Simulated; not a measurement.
# InP: relaxing the atoms and single point, part 2 of 2

Aim: for InP, 11 runs in a chain (relaxing the atoms and single point).

DFT PBEsol, scalar-relativistic, plane waves, PAW, and further levels as typed in the inputs. Earlier steps stand in the parts before.

**8. Relaxing the atoms: PBEsol, mesh 8×8×5**

File input.yaml:

```yaml
crystal:
  lattice:
    - [4.1434372, 0.0, 0.0]
    - [-2.0717186, 3.5883218742, 0.0]
    - [0.0, 0.0, 6.76998]
  atoms:
    - { symbol: In, position: [0.3333333333, 0.6666666667, 0.0] }
    - { symbol: In, position: [0.6666666667, 0.3333333333, 0.5] }
    - { symbol: P, position: [0.3333333333, 0.6666666667, 0.375] }
    - { symbol: P, position: [0.6666666667, 0.3333333333, 0.875] }
scf:
  occupations: { method: gaussian, width: 0.01 }
output:
  forces: true
  stress: true
  eigenvalues: true
  write_density: true
  write_potential: true
  elf: true
  volumetric_format: npy
hamiltonian:
  xc: pbesol
relax:
  f_tol: 0.005
  max_steps: 60
kpoints:
  mp_grid: { grid: [8, 8, 5] }
```

On the command line:

```
> dft run input.yaml --threads 8 --pin off --max-ram 16384MiB --backend cpu --events-out ev --progress --plain --runs-dir out
```

The program printed (excerpt; [...] marks lines left out):

```text
Warning: output.stress: scf.convergence.dr2_threshold = 2.5e-8 eV (the default of a walk held to its f_tol) is looser than the 4e-10 eV advised for a printed stress (1e-10 eV for each atom of the cell: 4). What an SCF threshold leaves in a stress goes as its square root, and in the free [...]
Warning: RAYON_NUM_THREADS=8 ignored (pool sized by the plan → 8); use --threads N
[...]
Pseudopotentials: kind: paw
Pseudopotential: In, paw, valence charge 13, recommended cutoff 420 eV (normal), In.paw
Pseudopotential: P, paw, valence charge 5, recommended cutoff 420 eV (normal), P.paw
Functional definition: PBEsol
[...]
Crystal: 4 atoms, lattice volume = 100.656 Å³
Basis set: ecut = 420 eV, 1967 PW (Γ), exchange–correlation on 60×60×96 points (8 copies of the dense FFT grid, shifted against one another)
Bands: 22, of which v1, the nominal top of the filled ones, is band 18 counted from 1 (17 counted from 0)
Symmetry: 12 space group operations
Space group: P63mc (ITA 186), of the structure as read, at distance tolerance 4.7e-5 Å
[...]
Free energy (F): -12531.711181 eV
[...]
E sigma→0 (E₀):  -12531.711181 eV
Fermi energy:    7.280630 eV
[...]
--- Forces (eV/Å), atoms counted from 1 ---
  atom   1  In     0.00000000     0.00000000     0.00020561
  atom   2  In    -0.00000000     0.00000000     0.00020561
  atom   3  P     -0.00000000    -0.00000000    -0.00020289
  atom   4  P      0.00000000     0.00000000    -0.00020289
[...]
--- Stress (GPa, compression-positive) ---
        0.432040       0.000000       0.000000
        0.000000       0.432040      -0.000000
        0.000000       0.000000       0.864637
  P = ⅓ Tr σ = 0.5762 GPa (5.762 kbar)
--- Band table (eV; the first three rows and the last of 30) ---
[... band rows left out ...]
[...]
--- Relaxed structure (2 steps of the walk, 2 accepted, 0 SCFs on fresh bases) ---
  F+E_penalty+E_count = -12531.71118076 eV   max|allowed force component| = 2.043e-4 eV/Å
  atoms:
    - { symbol: In, position: [0.3333333333333333, 0.6666666666666666, -0.00017886159881600277] }
    - { symbol: In, position: [0.6666666666666666, 0.3333333333333333, 0.499821138401184] }
    - { symbol: P, position: [0.3333333333333333, 0.6666666666666666, 0.3751788615988159] }
    - { symbol: P, position: [0.6666666666666666, 0.3333333333333333, 0.8751788615988157] }
```

It took 4.1 s on 8 threads of Arm Neoverse N1, shared host; peak memory 0.46 GiB.

The steps of the relaxation:

| step | energy from step 1 (eV/cell) | largest force component (eV/Å) |
| --- | --- | --- |
| 1 | 0.0000 | 0.0191 |
| 2 | 0.0000 | 0.0002 |

Step 1 is the start.

**9. Single point: HSE06, mesh 6×6×4**

It takes the final geometry of step 8.

File input.yaml:

```yaml
crystal:
  lattice:
    - [4.1434372, 0.0, 0.0]
    - [-2.0717186, 3.5883218742, 0.0]
    - [0.0, 0.0, 6.76998]
  atoms:
    - { symbol: In, position: [0.3333333333, 0.6666666667, -0.0001788616] }
    - { symbol: In, position: [0.6666666667, 0.3333333333, 0.4998211384] }
    - { symbol: P, position: [0.3333333333, 0.6666666667, 0.3751788616] }
    - { symbol: P, position: [0.6666666667, 0.3333333333, 0.8751788616] }
scf:
  occupations: { method: gaussian, width: 0.01 }
output:
  eigenvalues: true
hamiltonian:
  xc: hse06
kpoints:
  mp_grid: { grid: [6, 6, 4] }
```

On the command line:

```
> dft run input.yaml --threads 8 --pin off --max-ram 16384MiB --backend cpu --events-out ev --progress --plain --runs-dir out
```

The program printed (excerpt; [...] marks lines left out):

```text
Warning: RAYON_NUM_THREADS=8 ignored (pool sized by the plan → 8); use --threads N
[...]
[... 4 set-up lines as earlier in the session ...]
[...]
Crystal: 4 atoms, lattice volume = 100.656 Å³
Basis set: ecut = 420 eV, 1967 PW (Γ)
Bands: 22, of which v1, the nominal top of the filled ones, is band 18 counted from 1 (17 counted from 0)
[... 2 set-up lines as earlier in the session ...]
k-points: 21 of 144 (time reversal used)
[...]
SCF iter   1: F=—  HF=-12707.930162 eV  |F-HF|=—  |Δ(HF+E_count)|=         —  Δρ=2.13e-3  dr2=9.03e-3  ethr=1.77e-3  ⟨swp⟩=10.0  Hψ=2333  notcnv=0
[...]
SCF 1 stopped early in 3 iterations: F = -12707.929012 eV  dr2 = 2.75e-5
[...]
Frozen-core exchange: fock
[...]
SCF 2 stopped early in 5 iterations: F = -12716.995169 eV  dr2 = 9.44e-6
hybrid outer 1: dexx = +1.279e-2 eV, tail = 3.53e-5 eV
[...]
Frozen-core exchange: fock
[...]
SCF iter   3: F=-12716.994919 eV  HF=-12716.994919 eV  |F-HF|=9.14e-9  |Δ(HF+E_count)|=   5.38e-8  Δρ=8.37e-6  dr2=4.50e-8  ethr=6.51e-10  ⟨swp⟩=2.4  Hψ=883  notcnv=0  defer=9
[...]
hybrid outer 2: dexx = +5.017e-7 eV, tail = 9.60e-8 eV, Δε = 9.82e-4 eV (about 8.47e-5 eV left of the loop's levels)
hybrid SCF converged: 2 outer / 8 inner (+3 warm-up), last move |dexx| = 5.02e-7 eV, tail = 9.60e-8 eV
Stability not checked: this state was not tested for a lower state beside it, because the functional holds exact exchange (a hybrid, or Hartree-Fock), whose exchange loop this test does not read (fock_operator; see scf.lower_state_search)
Free energy (F): -12716.994919 eV
Frozen-core exchange: fock
[...]
E sigma→0 (E₀):  -12716.994919 eV
Fermi energy:    7.416137 eV
[...]
--- Band table (eV; the first three rows and the last of 21) ---
[... band rows left out ...]
[...]
```

Run time: 20 s. Hardware: 8 threads of Arm Neoverse N1, shared host; peak memory 2.8 GiB.

**10. Relaxing the atoms: PBEsol, mesh 8×8×5**

File input.yaml:

```yaml
crystal:
  lattice:
    - [4.148, 0.0, 0.0]
    - [-2.074, 3.5922733749, 0.0]
    - [0.0, 0.0, 6.804]
  atoms:
    - { symbol: In, position: [0.3333333333, 0.6666666667, 0.0] }
    - { symbol: In, position: [0.6666666667, 0.3333333333, 0.5] }
    - { symbol: P, position: [0.3333333333, 0.6666666667, 0.375] }
    - { symbol: P, position: [0.6666666667, 0.3333333333, 0.875] }
scf:
  occupations: { method: gaussian, width: 0.01 }
output:
  forces: true
  stress: true
  eigenvalues: true
hamiltonian:
  xc: pbesol
relax:
  f_tol: 0.005
  max_steps: 60
kpoints:
  mp_grid: { grid: [8, 8, 5] }
```

On the command line:

```
> dft run input.yaml --threads 8 --pin off --max-ram 16384MiB --backend cpu --events-out ev --progress --plain --runs-dir out
```

The program printed (excerpt; [...] marks lines left out):

```text
Warning: output.stress: scf.convergence.dr2_threshold = 2.5e-8 eV (the default of a walk held to its f_tol) is looser than the 4e-10 eV advised for a printed stress (1e-10 eV for each atom of the cell: 4). What an SCF threshold leaves in a stress goes as its square root, and in the free [...]
Warning: RAYON_NUM_THREADS=8 ignored (pool sized by the plan → 8); use --threads N
[...]
[... 4 set-up lines as earlier in the session ...]
[...]
Crystal: 4 atoms, lattice volume = 101.385 Å³
Basis set: ecut = 420 eV, 1973 PW (Γ), exchange–correlation on 60×60×96 points (8 copies of the dense FFT grid, shifted against one another)
Bands: 22, of which v1, the nominal top of the filled ones, is band 18 counted from 1 (17 counted from 0)
[... 2 set-up lines as earlier in the session ...]
[...]
Free energy (F): -12531.713074 eV
[...]
E sigma→0 (E₀):  -12531.713074 eV
Fermi energy:    7.170174 eV
[...]
--- Forces (eV/Å), atoms counted from 1 ---
  atom   1  In    -0.00000000    -0.00000000    -0.00040206
  atom   2  In     0.00000000     0.00000000    -0.00040206
  atom   3  P      0.00000000    -0.00000000     0.00040305
  atom   4  P     -0.00000000     0.00000000     0.00040305
[...]
--- Stress (GPa, compression-positive) ---
        0.058734       0.000000       0.000000
        0.000000       0.058734       0.000000
        0.000000       0.000000       0.122013
  P = ⅓ Tr σ = 0.0798 GPa (0.798 kbar)
--- Band table (eV; the first three rows and the last of 30) ---
[... band rows left out ...]
[...]
--- Relaxed structure (2 steps of the walk, 2 accepted, 0 SCFs on fresh bases) ---
  F+E_penalty+E_count = -12531.71307425 eV   max|allowed force component| = 4.026e-4 eV/Å
  atoms:
    - { symbol: In, position: [0.3333333333333333, 0.6666666666666666, 0.000157833203116821] }
    - { symbol: In, position: [0.6666666666666666, 0.3333333333333333, 0.5001578332031169] }
    - { symbol: P, position: [0.3333333333333333, 0.6666666666666666, 0.37484216679688315] }
    - { symbol: P, position: [0.6666666666666666, 0.3333333333333333, 0.8748421667968832] }
```

It took 3.9 s on 8 threads of Arm Neoverse N1, shared host; peak memory 0.47 GiB.

Relaxation path:

```csv
step,E - E(step 1) (eV/cell),largest force component (eV/Å)
1,0.0000,0.0163
2,0.0000,0.0004
```

Step 1 is the start.

**11. Single point: HSE06, mesh 6×6×4**

It takes the final geometry of step 10.

File input.yaml:

```yaml
crystal:
  lattice:
    - [4.148, 0.0, 0.0]
    - [-2.074, 3.5922733749, 0.0]
    - [0.0, 0.0, 6.804]
  atoms:
    - { symbol: In, position: [0.3333333333, 0.6666666667, 0.0001578332] }
    - { symbol: In, position: [0.6666666667, 0.3333333333, 0.5001578332] }
    - { symbol: P, position: [0.3333333333, 0.6666666667, 0.3748421668] }
    - { symbol: P, position: [0.6666666667, 0.3333333333, 0.8748421668] }
scf:
  occupations: { method: gaussian, width: 0.01 }
output:
  eigenvalues: true
  write_density: true
  write_potential: true
  elf: true
  volumetric_format: npy
hamiltonian:
  xc: hse06
kpoints:
  mp_grid: { grid: [6, 6, 4] }
```

On the command line:

```
> dft run input.yaml --threads 8 --pin off --max-ram 16384MiB --backend cpu --events-out ev --progress --plain --runs-dir out
```

The program printed (excerpt; [...] marks lines left out):

```text
Warning: RAYON_NUM_THREADS=8 ignored (pool sized by the plan → 8); use --threads N
[...]
[... 4 set-up lines as earlier in the session ...]
[...]
Crystal: 4 atoms, lattice volume = 101.385 Å³
Basis set: ecut = 420 eV, 1973 PW (Γ)
Bands: 22, of which v1, the nominal top of the filled ones, is band 18 counted from 1 (17 counted from 0)
[... 2 set-up lines as earlier in the session ...]
k-points: 21 of 144 (time reversal used)
[...]
SCF iter   1: F=—  HF=-12707.944530 eV  |F-HF|=—  |Δ(HF+E_count)|=         —  Δρ=2.14e-3  dr2=9.27e-3  ethr=1.77e-3  ⟨swp⟩=9.6  Hψ=2321  notcnv=0
[...]
SCF 1 stopped early in 3 iterations: F = -12707.943392 eV  dr2 = 2.91e-5
[...]
Frozen-core exchange: fock
[...]
SCF 2 stopped early in 5 iterations: F = -12717.001009 eV  dr2 = 9.16e-6
hybrid outer 1: dexx = +1.289e-2 eV, tail = 3.46e-5 eV
[...]
Frozen-core exchange: fock
[...]
SCF iter   3: F=-12717.000757 eV  HF=-12717.000757 eV  |F-HF|=9.09e-9  |Δ(HF+E_count)|=   5.49e-8  Δρ=8.37e-6  dr2=4.50e-8  ethr=6.61e-10  ⟨swp⟩=2.5  Hψ=888  notcnv=0  defer=10
[...]
hybrid outer 2: dexx = +4.984e-7 eV, tail = 9.60e-8 eV, Δε = 9.71e-4 eV (about 8.38e-5 eV left of the loop's levels)
hybrid SCF converged: 2 outer / 8 inner (+3 warm-up), last move |dexx| = 4.98e-7 eV, tail = 9.60e-8 eV
Stability not checked: this state was not tested for a lower state beside it, because the functional holds exact exchange (a hybrid, or Hartree-Fock), whose exchange loop this test does not read (fock_operator; see scf.lower_state_search)
Free energy (F): -12717.000757 eV
Frozen-core exchange: fock
[...]
E sigma→0 (E₀):  -12717.000757 eV
Fermi energy:    7.303327 eV
[...]
--- Band table (eV; the first three rows and the last of 21) ---
[... band rows left out ...]
[...]
```

It took 20 s on 8 threads of Arm Neoverse N1, shared host; peak memory 2.8 GiB.

Density in a lattice plane of the grid's cell (edges 4.15 and 6.80 Å, at 0.333 of the third edge), which holds In and P.

Ten even steps from '0' (0.02 e/Å³) to '9' (11.69 e/Å³):
```
00000000000000
00000000000000
00000000000000
00000000000000
00000000000000
00000000000000
00000000000000
00000000111000
00000001366200
00000001599410
00000001366200
00000000111000
00000000000000
00000000000000
00000000000000
00000000000000
00000000000000
00000000000000
00000000000000
00000000000000
```
Columns run along the first of these edges and rows up along the second, over one cell in 14 and 20 even steps from the bottom left corner. Atoms in the plane (fractional): In at (0.67, 0.50), P at (0.67, 0.87).

ELF in the same plane.

Values, 12 rows by 8 columns:
```
0.58 0.20 0.26 0.75 0.82 0.03 0.28 0.86
0.57 0.17 0.25 0.70 0.72 0.06 0.23 0.78
0.32 0.05 0.10 0.48 0.79 0.89 0.87 0.72
0.13 0.03 0.04 0.21 0.35 0.34 0.34 0.33
0.19 0.17 0.18 0.19 0.24 0.12 0.17 0.22
0.34 0.53 0.51 0.23 0.19 0.00 0.01 0.24
0.57 0.69 0.69 0.39 0.23 0.13 0.18 0.22
0.57 0.62 0.62 0.48 0.22 0.21 0.20 0.28
0.32 0.46 0.43 0.25 0.10 0.07 0.07 0.13
0.13 0.22 0.20 0.09 0.04 0.03 0.04 0.05
0.19 0.19 0.19 0.22 0.36 0.42 0.41 0.31
0.34 0.19 0.20 0.52 0.79 0.72 0.76 0.76
```
Columns run along the first of these edges and rows up along the second, over one cell in 8 and 12 even steps from the bottom left corner. Atoms in the plane (fractional): In at (0.67, 0.50), P at (0.67, 0.87).

Both are smooth fields of the valence electrons: close to the nuclei they are not physical.

Outside the cores ELF peaks at 0.91 on the P–In line, 0.9 Å from P; 0.90 in the shell around P, 0.8 Å from P.

**12. Relaxing the atoms: PBEsol, mesh 8×8×5**

File input.yaml:

```yaml
crystal:
  lattice:
    - [4.1525628, 0.0, 0.0]
    - [-2.0762814, 3.5962248756, 0.0]
    - [0.0, 0.0, 6.83802]
  atoms:
    - { symbol: In, position: [0.3333333333, 0.6666666667, 0.0] }
    - { symbol: In, position: [0.6666666667, 0.3333333333, 0.5] }
    - { symbol: P, position: [0.3333333333, 0.6666666667, 0.375] }
    - { symbol: P, position: [0.6666666667, 0.3333333333, 0.875] }
scf:
  occupations: { method: gaussian, width: 0.01 }
output:
  forces: true
  stress: true
  eigenvalues: true
hamiltonian:
  xc: pbesol
relax:
  f_tol: 0.005
  max_steps: 60
kpoints:
  mp_grid: { grid: [8, 8, 5] }
```

On the command line:

```
> dft run input.yaml --threads 8 --pin off --max-ram 16384MiB --backend cpu --events-out ev --progress --plain --runs-dir out
```

The program printed (excerpt; [...] marks lines left out):

```text
Warning: output.stress: scf.convergence.dr2_threshold = 2.5e-8 eV (the default of a walk held to its f_tol) is looser than the 4e-10 eV advised for a printed stress (1e-10 eV for each atom of the cell: 4). What an SCF threshold leaves in a stress goes as its square root, and in the free [...]
Warning: RAYON_NUM_THREADS=8 ignored (pool sized by the plan → 8); use --threads N
[...]
[... 4 set-up lines as earlier in the session ...]
[...]
Crystal: 4 atoms, lattice volume = 102.116 Å³
Basis set: ecut = 420 eV, 1973 PW (Γ), exchange–correlation on 60×60×96 points (8 copies of the dense FFT grid, shifted against one another)
Bands: 22, of which v1, the nominal top of the filled ones, is band 18 counted from 1 (17 counted from 0)
[... 2 set-up lines as earlier in the session ...]
[...]
Free energy (F): -12531.712136 eV
[...]
E sigma→0 (E₀):  -12531.712136 eV
Fermi energy:    7.060756 eV
[...]
--- Forces (eV/Å), atoms counted from 1 ---
  atom   1  In    -0.00000000     0.00000000    -0.00182853
  atom   2  In     0.00000000     0.00000000    -0.00182853
  atom   3  P      0.00000000    -0.00000000     0.00182456
  atom   4  P      0.00000000     0.00000000     0.00182456
[...]
--- Stress (GPa, compression-positive) ---
       -0.299523       0.000000       0.000000
       -0.000000      -0.299523       0.000000
        0.000000       0.000000      -0.596312
  P = ⅓ Tr σ = -0.3985 GPa (-3.985 kbar)
--- Band table (eV; the first three rows and the last of 30) ---
[... band rows left out ...]
[...]
--- Relaxed structure (3 steps of the walk, 3 accepted, 0 SCFs on fresh bases) ---
  F+E_penalty+E_count = -12531.71213633 eV   max|allowed force component| = 1.827e-3 eV/Å
  atoms:
    - { symbol: In, position: [0.3333333333333333, 0.6666666666666666, 0.00048307980065431664] }
    - { symbol: In, position: [0.6666666666666666, 0.3333333333333333, 0.5004830798006542] }
    - { symbol: P, position: [0.3333333333333333, 0.6666666666666666, 0.3745169201993456] }
    - { symbol: P, position: [0.6666666666666666, 0.3333333333333333, 0.8745169201993456] }
```

Wall time 5 s (8 threads of Arm Neoverse N1, shared host); peak memory 0.47 GiB.

Relaxation path:

| step | E - E(step 1) (eV/cell) | largest force component (eV/Å) |
| --- | --- | --- |
| 1 | 0.0000 | 0.0479 |
| 2 | -0.0003 | 0.0018 |
| 3 | -0.0003 | 0.0018 |

Step 1 is the start.

**13. Summary of results**

What follows sums up all 2 parts.

```
step   level  k mesh  volume (Å³/atom)  pressure (GPa)  energy above the lowest (meV/atom)  gap on the mesh (eV)   time
   2  PBEsol   8×8×5             24.62             2.2                                 6.3                  0.86  5.1 s
   3   HSE06   6×6×4             24.62             n/a                                10.6                  1.76   19 s
   4  PBEsol   8×8×5             24.80             1.6                                 3.6                  0.80  4.4 s
   5   HSE06   6×6×4             24.80             n/a                                 6.8                  1.70   19 s
   6  PBEsol   8×8×5             24.98             1.1                                 1.7                  0.75  4.5 s
   7   HSE06   6×6×4             24.98             n/a                                 3.7                  1.65   20 s
   8  PBEsol   8×8×5             25.16             0.6                                 0.5                  0.70  4.1 s
   9   HSE06   6×6×4             25.16             n/a                                 1.5                  1.59   20 s
  10  PBEsol   8×8×5             25.35             0.1                                 0.0                  0.64  3.9 s
  11   HSE06   6×6×4             25.35             n/a                                 0.0                  1.53   20 s
  12  PBEsol   8×8×5             25.53            -0.4                                 0.2                  0.59    5 s
```

Energies compare only among runs of one formula, size, charge, level and basis; each such set counts from its lowest member.

In words: The rows set the runs side by side; convergence of the settings was not tested in this session.
